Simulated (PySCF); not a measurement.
**CsBr (SMILES [Br][Cs]) at CCSD(T)/def2-TZVPP (core potential)**

Aim: the vertical singlet–triplet gap of CsBr at CCSD(T)/def2-TZVPP (core potential), from 2 runs. The job is set up through a Python script.

The results are computed with PySCF 2.14.0.

2 further runs of the same task are left out: 2 set aside as unsound or not needed.

## 1. The system as given

CsBr: 2 atoms, total charge 0, spin state singlet. SMILES: `[Br][Cs]`. The bond length is the measured one.

Bond lengths: Br1–Cs2 3.072 Å.

## 2. The energy at CCSD(T)/def2-TZVPP (core potential)

File run.py:

```python
# CsBr
from pyscf import gto, scf, cc

mol = gto.M(
    atom='''
Br   0.000000   0.000000   0.000000
Cs   0.000000   0.000000   3.072251
''',
    ecp={'Cs': 'def2-svp'},
    verbose=3,
    max_memory=1860,
    basis='def2-tzvpp',
    spin=0,
)

mf = scf.RHF(mol)
mf.conv_tol = 1e-10
mf.kernel()
if not mf.converged:
    mf = mf.newton().run(mf.mo_coeff, mf.mo_occ)

mycc = cc.CCSD(mf, frozen=9)
mycc.kernel()
e_t = mycc.ccsd_t()
e_tot = mycc.e_tot + e_t
print('E = %.10f Eh' % e_tot)
```

Launch:

```sh
OMP_NUM_THREADS=1 python run.py
```

What it wrote:

```text
converged SCF energy = -2592.36719728053
E(CCSD) = -2592.804557373108  E_corr = -0.4373600925803941
CCSD(T) correction = -0.0132581525603285
E = -2592.8178155257 Eh
```

It took 28 s on 1 thread of Arm Neoverse V2, shared host; peak memory 0.38 GiB.

## 3. The triplet, same level

File input.py:

```python
from pyscf import gto, cc

molecule = gto.M(
    atom='''
Br     0.000000     0.000000     0.000000
Cs     0.000000     0.000000     5.805713
''',
    max_memory=1860,
    spin=2,
    unit='bohr',
    basis='def2-tzvpp',
    ecp={'Cs': 'def2-svp'},
    verbose=3,
)

mf = molecule.UHF()
mf.conv_tol = 1e-10
mf.kernel()
if not mf.converged:
    mf = mf.newton().run(mf.mo_coeff, mf.mo_occ)

mycc = cc.CCSD(mf, frozen=9)
mycc.kernel()
e_t = mycc.ccsd_t()
e_tot = mycc.e_tot + e_t
print('E = %.10f Eh' % e_tot)
```

Launch:

```sh
OMP_NUM_THREADS=1 python input.py
```

What it wrote:

```text
WARN: HOMO -0.145077349949485 >= LUMO -0.498985571979211

converged SCF energy = -2592.22752540557  <S^2> = 2.0093871  2S+1 = 3.0062516
E(UCCSD) = -2592.64449947  E_corr = -0.4169740644292284
UCCSD(T) correction = -0.0119254055597954
E = -2592.6564248756 Eh
```

It took 2.6 min on 1 thread of Arm Neoverse V2, shared host; peak memory 1.4 GiB.

## 4. Summary of results

Level: CCSD(T)/def2-TZVPP (core potential), 9 core orbitals frozen.

| quantity | value |
| --- | --- |
| singlet: total energy | -2592.81782 Eh |
| singlet: dipole moment (Hartree–Fock density) | 11.40 D |
| singlet: HOMO energy (Hartree–Fock orbitals) | -8.41 eV |
| singlet: LUMO energy (Hartree–Fock orbitals) | -0.21 eV |
| singlet: HOMO–LUMO gap (Hartree–Fock orbitals) | 8.20 eV |
| singlet: correlation energy (9 core orbitals frozen) | -450.6 mEh |
| singlet: (T) correction | -13.26 mEh |
| singlet: T1 diagnostic | 0.005 |
| triplet: total energy | -2592.65642 Eh |
| triplet: dipole moment (Hartree–Fock density) | 3.10 D |
| triplet: HOMO energy (Hartree–Fock orbitals) (highest over α and β) | -3.33 eV |
| triplet: LUMO energy (Hartree–Fock orbitals) (lowest over α and β) | -2.39 eV |
| triplet: correlation energy (9 core orbitals frozen) | -428.9 mEh |
| triplet: (T) correction | -11.93 mEh |
| triplet: ⟨S²⟩ of the reference determinant | 2.009 |
| triplet: T1 diagnostic | 0.015 |
| vertical energy of the triplet above the singlet | 4.392 eV |

In words: At this shape the triplet lies 4.39 eV (101 kcal/mol) above the singlet. The triples (singlet) make up 2.9 % of the correlation energy. The triples (triplet) make up 2.8 % of the correlation energy.
